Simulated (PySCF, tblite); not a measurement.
# C5H11BrOSi: geometry, infrared bands and NMR shifts

Wanted: the infrared bands and NMR shifts of C5H11BrOSi (`C=C(CCOC)[SiH2]Br`), by calculation.

The runs use tblite 0.8.0 and PySCF 2.14.0, with density-fitted response routines of our own; the level of theory stands in each step. All values are computed, except where a source is named. Atoms are numbered from 0 throughout.

**1. The molecule as given**

19 atoms, charge 0, multiplicity 1; geometry from: force field or distance geometry start.

Bonds of the start (Å): C0–C1 1.35, C1–C2 1.52, C2–C3 1.55, C3–O4 1.43, O4–C5 1.43, C1–Si6 1.88, Si6–Br7 2.21, C0–H8 1.09, C0–H9 1.08, C2–H10 1.09, C2–H11 1.10, C3–H12 1.11, C3–H13 1.09, C5–H14 1.10, C5–H15 1.09, C5–H16 1.09, Si6–H17 1.49, Si6–H18 1.49.

**2. Relaxing the molecule with GFN2-xTB**

What the job is given:

```
{"job": {"kind": "relax", "xc": "GFN2-xTB", "basis": "xTB"}, "charge": 0, "multiplicity": 1}
C      1.736000    -1.504000    -1.418200
C      1.248100    -0.816200    -0.365500
C      0.022200    -1.287300     0.395700
C     -1.241900    -0.444100     0.084900
O     -1.193700     0.765800     0.842800
C     -2.295400     1.614800     0.520900
Si     2.113600     0.708400     0.308100
Br     1.609700     2.412300    -1.009400
H      1.234300    -2.396800    -1.786100
H      2.616500    -1.195200    -1.952400
H      0.208600    -1.299100     1.470200
H     -0.205500    -2.326200     0.111400
H     -2.132900    -1.011700     0.420100
H     -1.319400    -0.242300    -0.982400
H     -2.209900     2.531300     1.129900
H     -3.239300     1.122000     0.775000
H     -2.266800     1.900300    -0.530400
H      3.581200     0.486900     0.256000
H      1.724700     0.990300     1.722000
```

Command:

```bash
OMP_NUM_THREADS=1 python probes_run.py task.json out
```

This one command runs all jobs of the session in turn.

**Question.** This job is followed by: GFN2-xTB harmonic vibrations, gas phase; GIAO PBE0/pcSseg-1 NMR shielding, non-relativistic, gas phase. Predict these results of the whole session: strongest single infrared mode (GFN2-xTB); zero-point energy (GFN2-xTB); ¹³C shifts against TMS (PBE0/pcSseg-1); ¹H shifts against TMS (PBE0/pcSseg-1, means over atoms taken as alike); ¹⁷O shifts against H2O (PBE0/pcSseg-1); ²⁹Si shifts against TMS (PBE0/pcSseg-1); ⁷⁹Br shifts against HBr (PBE0/pcSseg-1).

**Answer**, as computed:

| quantity | value |
| --- | --- |
| strongest single infrared mode (GFN2-xTB) | 763 cm⁻¹, 462 km/mol |
| zero-point energy (GFN2-xTB) | 92.4 kcal/mol |
| ¹³C shifts against TMS (PBE0/pcSseg-1) | 155.5, 138.5, 76.2, 61.3, 43.7 ppm |
| ¹H shifts against TMS (PBE0/pcSseg-1, means over atoms taken as alike) | 6.32, 6.01, 5.31, 3.54, 3.52, 2.53 ppm |
| ¹⁷O shifts against H2O (PBE0/pcSseg-1) | 39.4 ppm |
| ²⁹Si shifts against TMS (PBE0/pcSseg-1) | -29.5 ppm |
| ⁷⁹Br shifts against HBr (PBE0/pcSseg-1) | -105 ppm |

In words: The optimisation took 111 steps and gained 0.273 eV; among the close pairs (by a distance rule), Si6–H18 changed most, from 1.493 to 1.449 Å. No mode is imaginary among the 51: a minimum at this level. The strongest single mode, at 763 cm⁻¹, moves mainly H17. GFN2-xTB is a fitted tight-binding method: band positions and strengths are rough. Its intensities can rank the bands wrongly. C1 (fully substituted alkene carbon) lies farthest downfield among carbon, at 155.5 ppm; the olefinic region. At PBE0/pcSseg-1: The largest span, 376 ppm, is at Br7, where the paramagnetic term is -400 ppm. Spin-orbit coupling is left out, which matters for shieldings and couplings at and beside the heavy atoms.

Wall time with 19 atoms in the input: PBE0/pcSseg-1 NMR shielding in PySCF, 90 s, on one thread of Arm Neoverse N1. The hosts were shared with other jobs.
